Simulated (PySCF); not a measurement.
# [(OH)2Co(mu-OH)2Ti(OH)2]-: magnetic exchange, part 2 of 2

PySCF 2.14.0. Atoms count from 0. Earlier steps stand in the parts before.

### Step 4. Magnetic exchange: wB97X/def2-SVP H:def2-SV(P) in water

The job: settings as JSON, then the geometry in Å.

```
{"job": {"kind": "bs", "xc": "wB97X", "basis": {"default": "def2-SVP", "H": "def2-SV(P)"}, "grid": 1, "solvent": "water"}, "charge": -1, "high_spin_multiplicity": 5, "spin_sites": [[[0], 3], [[1], 1]]}
Co    -1.614500    -0.190400    -0.113500
Ti     1.347500    -0.190400    -0.113500
O     -0.113600     1.072100    -0.113500
H     -0.104800     1.628400     0.681100
O     -0.113600    -1.452900    -0.113500
H     -0.104800    -2.009200     0.681100
O     -2.678400    -0.190400     1.472700
H     -2.461900     0.476000     2.143500
O     -2.678400    -0.190400    -1.699800
H     -2.461900     0.476000    -2.370500
O      2.394700    -0.190400     1.447800
H      3.097500     0.476000     1.502100
O      2.394700    -0.190400    -1.674800
H      3.097500     0.476000    -1.729100
```

Level: wB97X/def2-SVP H:def2-SV(P) high-spin and broken-symmetry single points, IEF-PCM water.

Log:

```text
high-spin state, multiplicity 5
final grid: 60928 points
cycle   1  E = -2663.8247698339  dE =  2.075e+01  |g| = 4.435e+00  |ddm| = 4.104e+00
cycle   2  E = -2569.9785247048  dE =  9.385e+01  |g| = 8.785e+00  |ddm| = 2.069e+01
cycle   3  E = -2674.3848826540  dE = -1.044e+02  |g| = 4.507e+00  |ddm| = 1.809e+01
cycle   4  E = -2684.4124020130  dE = -1.003e+01  |g| = 2.185e+00  |ddm| = 4.332e+00
cycle   5  E = -2685.7530663724  dE = -1.341e+00  |g| = 1.517e+00  |ddm| = 1.832e+00
cycle   6  E = -2686.4020939639  dE = -6.490e-01  |g| = 9.314e-01  |ddm| = 1.202e+00
cycle   7  E = -2686.6385512699  dE = -2.365e-01  |g| = 4.311e-01  |ddm| = 6.715e-01
cycle   8  E = -2686.7537903237  dE = -1.152e-01  |g| = 1.816e-01  |ddm| = 6.819e-01
cycle   9  E = -2686.7709181814  dE = -1.713e-02  |g| = 7.151e-02  |ddm| = 1.844e-01
cycle  10  E = -2686.7781658168  dE = -7.248e-03  |g| = 4.157e-02  |ddm| = 1.726e-01
[... 15 cycles left out ...]
cycle  26  E = -2686.7855466712  dE = -8.795e-06  |g| = 6.019e-04  |ddm| = 9.062e-03
cycle  27  E = -2686.7855577018  dE = -1.103e-05  |g| = 4.388e-04  |ddm| = 1.529e-02
cycle  28  E = -2686.7855622112  dE = -4.509e-06  |g| = 3.339e-04  |ddm| = 9.556e-03
cycle  29  E = -2686.7855644057  dE = -2.194e-06  |g| = 2.657e-04  |ddm| = 7.241e-03
cycle  30  E = -2686.7855653635  dE = -9.579e-07  |g| = 2.239e-04  |ddm| = 3.830e-03
cycle  31  E = -2686.7855658282  dE = -4.647e-07  |g| = 2.106e-04  |ddm| = 1.732e-03
cycle  32  E = -2686.7855663247  dE = -4.965e-07  |g| = 1.979e-04  |ddm| = 1.885e-03
cycle  33  E = -2686.7855670077  dE = -6.829e-07  |g| = 1.876e-04  |ddm| = 2.412e-03
cycle  34  E = -2686.7855675115  dE = -5.038e-07  |g| = 1.822e-04  |ddm| = 1.902e-03
cycle  35  E = -2686.7855682607  dE = -7.492e-07  |g| = 1.739e-04  |ddm| = 2.906e-03
SCF not converged, last energy = -2686.7855682607
restart with level shift 0.3
final grid: 60928 points
cycle   1  E = -2664.6532543186  dE =  1.992e+01  |g| = 4.518e+00  |ddm| = 3.933e+00
cycle   2  E = -2584.5509564495  dE =  8.010e+01  |g| = 8.321e+00  |ddm| = 1.782e+01
cycle   3  E = -2675.2541866300  dE = -9.070e+01  |g| = 4.408e+00  |ddm| = 1.486e+01
cycle   4  E = -2682.9082084024  dE = -7.654e+00  |g| = 2.900e+00  |ddm| = 3.263e+00
cycle   5  E = -2683.9851264398  dE = -1.077e+00  |g| = 2.531e+00  |ddm| = 9.662e-01
cycle   6  E = -2685.4014208479  dE = -1.416e+00  |g| = 1.777e+00  |ddm| = 8.494e-01
cycle   7  E = -2686.4278328101  dE = -1.026e+00  |g| = 5.695e-01  |ddm| = 8.703e-01
cycle   8  E = -2686.6346323004  dE = -2.068e-01  |g| = 1.836e-01  |ddm| = 4.914e-01
cycle   9  E = -2686.6855827751  dE = -5.095e-02  |g| = 1.224e-01  |ddm| = 3.515e-01
cycle  10  E = -2686.7138272764  dE = -2.824e-02  |g| = 1.102e-01  |ddm| = 2.913e-01
...
cycle  60  E = -2686.7855695515  dE = -2.626e-07  |g| = 1.649e-04  |ddm| = 1.081e-03
cycle  61  E = -2686.7855698104  dE = -2.589e-07  |g| = 1.619e-04  |ddm| = 1.078e-03
cycle  62  E = -2686.7855701569  dE = -3.465e-07  |g| = 1.658e-04  |ddm| = 1.445e-03
cycle  63  E = -2686.7855703663  dE = -2.094e-07  |g| = 1.581e-04  |ddm| = 8.537e-04
cycle  64  E = -2686.7855706156  dE = -2.493e-07  |g| = 1.585e-04  |ddm| = 1.026e-03
cycle  65  E = -2686.7855708379  dE = -2.223e-07  |g| = 1.572e-04  |ddm| = 9.060e-04
cycle  66  E = -2686.7855711097  dE = -2.718e-07  |g| = 1.584e-04  |ddm| = 1.106e-03
cycle  67  E = -2686.7855712185  dE = -1.087e-07  |g| = 1.561e-04  |ddm| = 4.453e-04
cycle  68  E = -2686.7855715100  dE = -2.915e-07  |g| = 1.584e-04  |ddm| = 1.190e-03
cycle  69  E = -2686.7855717581  dE = -2.481e-07  |g| = 1.572e-04  |ddm| = 1.010e-03
cycle  70  E = -2686.7855720621  dE = -3.041e-07  |g| = 1.596e-04  |ddm| = 1.243e-03
SCF not converged, last energy = -2686.7855720621

broken-symmetry state, M_S = 1, start: spins of the second site flipped
final grid: 60928 points
cycle   1  E = -2686.7865761829  dE = -4.294e-03  |g| = 1.615e-02  |ddm| = 9.390e-02
cycle   2  E = -2686.7870373015  dE = -4.611e-04  |g| = 5.970e-03  |ddm| = 3.460e-02
cycle   3  E = -2686.7871373560  dE = -1.001e-04  |g| = 2.959e-03  |ddm| = 2.089e-02
cycle   4  E = -2686.7871475810  dE = -1.022e-05  |g| = 1.499e-03  |ddm| = 4.989e-03
cycle   5  E = -2686.7871536071  dE = -6.026e-06  |g| = 7.797e-04  |ddm| = 4.952e-03
cycle   6  E = -2686.7871554736  dE = -1.867e-06  |g| = 6.364e-04  |ddm| = 2.034e-03
cycle   7  E = -2686.7871580721  dE = -2.598e-06  |g| = 4.770e-04  |ddm| = 3.355e-03
cycle   8  E = -2686.7871603362  dE = -2.264e-06  |g| = 3.749e-04  |ddm| = 3.791e-03
cycle   9  E = -2686.7871623916  dE = -2.055e-06  |g| = 2.441e-04  |ddm| = 5.303e-03
cycle  10  E = -2686.7871629028  dE = -5.112e-07  |g| = 1.998e-04  |ddm| = 1.984e-03
[... 15 cycles left out ...]
cycle  26  E = -2686.7871646212  dE = -2.204e-08  |g| = 2.778e-05  |ddm| = 5.385e-04
cycle  27  E = -2686.7871646474  dE = -2.615e-08  |g| = 2.689e-05  |ddm| = 6.693e-04
cycle  28  E = -2686.7871646797  dE = -3.229e-08  |g| = 2.587e-05  |ddm| = 8.603e-04
cycle  29  E = -2686.7871647214  dE = -4.174e-08  |g| = 2.441e-05  |ddm| = 1.193e-03
cycle  30  E = -2686.7871647747  dE = -5.332e-08  |g| = 2.257e-05  |ddm| = 1.695e-03
cycle  31  E = -2686.7871648143  dE = -3.954e-08  |g| = 2.147e-05  |ddm| = 1.399e-03
cycle  32  E = -2686.7871648446  dE = -3.034e-08  |g| = 2.008e-05  |ddm| = 1.193e-03
cycle  33  E = -2686.7871648842  dE = -3.955e-08  |g| = 1.813e-05  |ddm| = 1.764e-03
cycle  34  E = -2686.7871649198  dE = -3.566e-08  |g| = 1.586e-05  |ddm| = 1.948e-03
cycle  35  E = -2686.7871649526  dE = -3.282e-08  |g| = 1.305e-05  |ddm| = 2.464e-03
SCF not converged, last energy = -2686.7871649526
restart with level shift 0.3
final grid: 60928 points
cycle   1  E = -2686.7858355998  dE = -3.553e-03  |g| = 2.415e-02  |ddm| = 6.496e-02
cycle   2  E = -2686.7866195954  dE = -7.840e-04  |g| = 1.241e-02  |ddm| = 3.320e-02
cycle   3  E = -2686.7869637464  dE = -3.442e-04  |g| = 6.626e-03  |ddm| = 2.584e-02
cycle   4  E = -2686.7870821048  dE = -1.184e-04  |g| = 4.476e-03  |ddm| = 1.603e-02
cycle   5  E = -2686.7871279119  dE = -4.581e-05  |g| = 2.230e-03  |ddm| = 1.020e-02
cycle   6  E = -2686.7871459603  dE = -1.805e-05  |g| = 1.341e-03  |ddm| = 7.154e-03
cycle   7  E = -2686.7871517150  dE = -5.755e-06  |g| = 8.182e-04  |ddm| = 3.834e-03
cycle   8  E = -2686.7871551048  dE = -3.390e-06  |g| = 5.971e-04  |ddm| = 3.173e-03
cycle   9  E = -2686.7871572118  dE = -2.107e-06  |g| = 4.856e-04  |ddm| = 2.514e-03
cycle  10  E = -2686.7871590273  dE = -1.816e-06  |g| = 4.161e-04  |ddm| = 2.636e-03
...
cycle  21  E = -2686.7871642799  dE = -5.424e-08  |g| = 6.762e-05  |ddm| = 6.767e-04
cycle  22  E = -2686.7871643214  dE = -4.148e-08  |g| = 6.075e-05  |ddm| = 6.151e-04
cycle  23  E = -2686.7871643501  dE = -2.876e-08  |g| = 5.228e-05  |ddm| = 4.492e-04
cycle  24  E = -2686.7871643733  dE = -2.315e-08  |g| = 4.701e-05  |ddm| = 3.706e-04
cycle  25  E = -2686.7871644020  dE = -2.870e-08  |g| = 4.507e-05  |ddm| = 4.672e-04
cycle  26  E = -2686.7871644158  dE = -1.382e-08  |g| = 3.915e-05  |ddm| = 2.375e-04
cycle  27  E = -2686.7871644375  dE = -2.170e-08  |g| = 3.988e-05  |ddm| = 4.081e-04
cycle  28  E = -2686.7871644629  dE = -2.535e-08  |g| = 4.325e-05  |ddm| = 5.556e-04
cycle  29  E = -2686.7871644759  dE = -1.303e-08  |g| = 3.497e-05  |ddm| = 2.998e-04
cycle  30  E = -2686.7871644854  dE = -9.500e-09  |g| = 3.232e-05  |ddm| = 2.232e-04
level shift removed, Fock matrix diagonalised once more
converged SCF energy = -2686.7871644854

<S^2> high spin = 6.0055, broken symmetry = 2.9892
E(HS) - E(BS) = 349.50 cm-1
J_noodleman = -116.50 cm-1
J_unprojected = -87.37 cm-1
J_yamaguchi = -115.87 cm-1
```

Run time: 3.5 min. Hardware: 1 thread of Arm Neoverse V1, shared host; peak memory 0.89 GiB.

Diagnosis: the SCF of the high-spin state did not converge, so J is no result here.

### Step 5. Magnetic exchange: CASSCF and SC-NEVPT2/def2-SVP H:def2-SV(P) (12,8) in water

Settings changed since step 4:

```diff
@@ -1,2 +1,2 @@
-{"job": {"kind": "bs", "xc": "wB97X", "basis": {"default": "def2-SVP", "H": "def2-SV(P)"}, "grid": 1, "solvent": "water"}, "charge": -1, "high_spin_multiplicity": 5, "spin_sites": [[[0], 3], [[1], 1]]}
+{"job": {"kind": "cas", "xc": "PBE0", "basis": {"default": "def2-SVP", "H": "def2-SV(P)"}, "grid": 1, "active": "bridge", "max": 8, "zfs": false, "npt": 2, "solvent": "water"}, "charge": -1, "high_spin_multiplicity": 5, "spin_sites": [[[0], 3], [[1], 1]]}
 Co    -1.614500    -0.190400    -0.113500
```

Method: CASSCF and SC-NEVPT2/def2-SVP H:def2-SV(P) spin states, IEF-PCM water.

Log:

```text
start orbitals: natural orbitals of the high-spin PBE0 determinant (not converged)
active space: 12 electrons in 8 orbitals, 46 closed; orbitals optimised for multiplicities 5 3
macro   0  E = -2682.0918512740  dE =  0.000e+00  |g| = 9.943e-01
macro   1  E = -2682.1720183266  dE = -8.017e-02  |g| = 2.923e-01
macro   2  E = -2682.1824468400  dE = -1.043e-02  |g| = 1.683e-01
macro   3  E = -2682.1840310671  dE = -1.584e-03  |g| = 5.852e-02
macro   4  E = -2682.1844400734  dE = -4.090e-04  |g| = 2.488e-02
macro   5  E = -2682.1845837977  dE = -1.437e-04  |g| = 1.792e-02
macro   6  E = -2682.1847362084  dE = -1.524e-04  |g| = 1.626e-02
macro   7  E = -2682.1848754652  dE = -1.393e-04  |g| = 1.744e-02
macro   8  E = -2682.1849772405  dE = -1.018e-04  |g| = 1.453e-02
macro   9  E = -2682.1850104143  dE = -3.317e-05  |g| = 1.600e-02
macro  10  E = -2682.1850161972  dE = -5.783e-06  |g| = 3.025e-02
macro  11  E = -2682.1850177951  dE = -1.598e-06  |g| = 3.662e-02
...
macro  71  E = -2682.1914224360  dE = -1.597e-05  |g| = 7.663e-03
macro  72  E = -2682.1914798598  dE = -5.742e-05  |g| = 1.277e-02
macro  73  E = -2682.1915228469  dE = -4.299e-05  |g| = 1.323e-02
macro  74  E = -2682.1915541421  dE = -3.130e-05  |g| = 7.562e-03
macro  75  E = -2682.1915746244  dE = -2.048e-05  |g| = 4.747e-03
macro  76  E = -2682.1915910404  dE = -1.642e-05  |g| = 6.408e-03
macro  77  E = -2682.1916043242  dE = -1.328e-05  |g| = 5.999e-03
macro  78  E = -2682.1916179683  dE = -1.364e-05  |g| = 4.081e-03
macro  79  E = -2682.1916341844  dE = -1.622e-05  |g| = 4.605e-03
macro  80  E = -2682.1916525879  dE = -1.840e-05  |g| = 6.639e-03
CASSCF not converged, mean energy = -2682.1916525879
2S+1 = 5  root 0  E(CAS) = -2682.19161407  occupations 2.000 2.000 1.999 1.999 1.001 1.001 1.000 1.000
2S+1 = 3  root 0  E(CAS) = -2682.19169111  occupations 2.000 2.000 1.999 1.999 1.033 1.001 1.001 0.968
```

It took 30 s on 1 thread of Arm Neoverse V1, shared host; peak memory 0.89 GiB.

Why it failed: The run did not converge. Numbers printed on the way are no properties of the molecule.

### Step 6. Magnetic exchange: CASSCF and SC-NEVPT2/def2-SVP H:def2-SV(P) (12,8) in water

Settings changed since step 5:

```diff
@@ -1,2 +1,2 @@
-{"job": {"kind": "cas", "xc": "PBE0", "basis": {"default": "def2-SVP", "H": "def2-SV(P)"}, "grid": 1, "active": "bridge", "max": 8, "zfs": false, "npt": 2, "solvent": "water"}, "charge": -1, "high_spin_multiplicity": 5, "spin_sites": [[[0], 3], [[1], 1]]}
+{"job": {"kind": "cas", "xc": "HF", "basis": {"default": "def2-SVP", "H": "def2-SV(P)"}, "grid": 1, "active": "bridge", "max": 8, "zfs": false, "npt": 2, "solvent": "water"}, "charge": -1, "high_spin_multiplicity": 5, "spin_sites": [[[0], 3], [[1], 1]]}
 Co    -1.614500    -0.190400    -0.113500
```

With the program's defaults for keys left out, this is: CASSCF and SC-NEVPT2/def2-SVP H:def2-SV(P) spin states, IEF-PCM water.

Log:

```text
start orbitals: natural orbitals of the high-spin HF determinant (converged)
active space: 12 electrons in 8 orbitals, 46 closed; orbitals optimised for multiplicities 5 3
macro   0  E = -2682.1882836293  dE =  0.000e+00  |g| = 1.432e-02
macro   1  E = -2682.1883132151  dE = -2.959e-05  |g| = 4.439e-03
macro   2  E = -2682.1883165097  dE = -3.295e-06  |g| = 2.175e-03
macro   3  E = -2682.1883168810  dE = -3.713e-07  |g| = 7.356e-04
macro   4  E = -2682.1883170519  dE = -1.709e-07  |g| = 5.477e-04
macro   5  E = -2682.1883174600  dE = -4.081e-07  |g| = 1.166e-03
macro   6  E = -2682.1883179506  dE = -4.906e-07  |g| = 1.617e-03
macro   7  E = -2682.1883187174  dE = -7.668e-07  |g| = 1.565e-03
macro   8  E = -2682.1883193674  dE = -6.499e-07  |g| = 1.017e-03
macro   9  E = -2682.1883199572  dE = -5.898e-07  |g| = 8.561e-04
macro  10  E = -2682.1883207839  dE = -8.267e-07  |g| = 1.679e-03
macro  11  E = -2682.1883227003  dE = -1.916e-06  |g| = 3.287e-03
...
macro  44  E = -2682.1934872235  dE = -1.616e-05  |g| = 7.101e-03
macro  45  E = -2682.1934964838  dE = -9.260e-06  |g| = 2.937e-03
macro  46  E = -2682.1935000130  dE = -3.529e-06  |g| = 1.709e-03
macro  47  E = -2682.1935010573  dE = -1.044e-06  |g| = 1.613e-03
macro  48  E = -2682.1935016714  dE = -6.141e-07  |g| = 9.406e-04
macro  49  E = -2682.1935022488  dE = -5.774e-07  |g| = 7.437e-04
macro  50  E = -2682.1935027568  dE = -5.081e-07  |g| = 1.026e-03
macro  51  E = -2682.1935031076  dE = -3.508e-07  |g| = 8.343e-04
macro  52  E = -2682.1935033016  dE = -1.940e-07  |g| = 3.746e-04
macro  53  E = -2682.1935033521  dE = -5.049e-08  |g| = 1.751e-04
CASSCF converged, mean energy = -2682.1935033521
2S+1 = 5  root 0  E(CAS) = -2682.19353850  E(NEVPT2) = -2683.81910011  occupations 2.000 2.000 1.999 1.999 1.001 1.001 1.000 1.000
2S+1 = 3  root 0  E(CAS) = -2682.19346820  E(NEVPT2) = -2683.81905007  occupations 2.000 2.000 1.999 1.999 1.013 1.001 1.001 0.987
```

It took 74 s on 1 thread of Arm Neoverse V1, shared host; peak memory 0.89 GiB.

The solvent's field is frozen at that of the high-spin determinant; only differences between these total energies have meaning.

J and the spin gap of this run are not to be taken as properties: a site is orbitally degenerate, where a spin-only model fails; an active orbital stays filled, so NEVPT2 hangs on an arbitrary choice.

Mulliken spin populations of the high-spin state:

Co0 2.93; Ti1 0.97; O2 0.02; H3 0.00; O4 0.01; H5 0.00; O6 0.02; H7 0.00; O8 0.02; H9 0.00; O10 0.01; H11 0.00; O12 0.01; H13 0.00

### Step 7. What came out

What follows sums up all 2 parts.

| quantity | value |
| --- | --- |
| exchange coupling | no level gives a usable value |
| runs | 4 failed, 0 ended on unsound input |

What this shows: Step 6 is set aside for J and the spin gap: a site is orbitally degenerate, where a spin-only model fails.
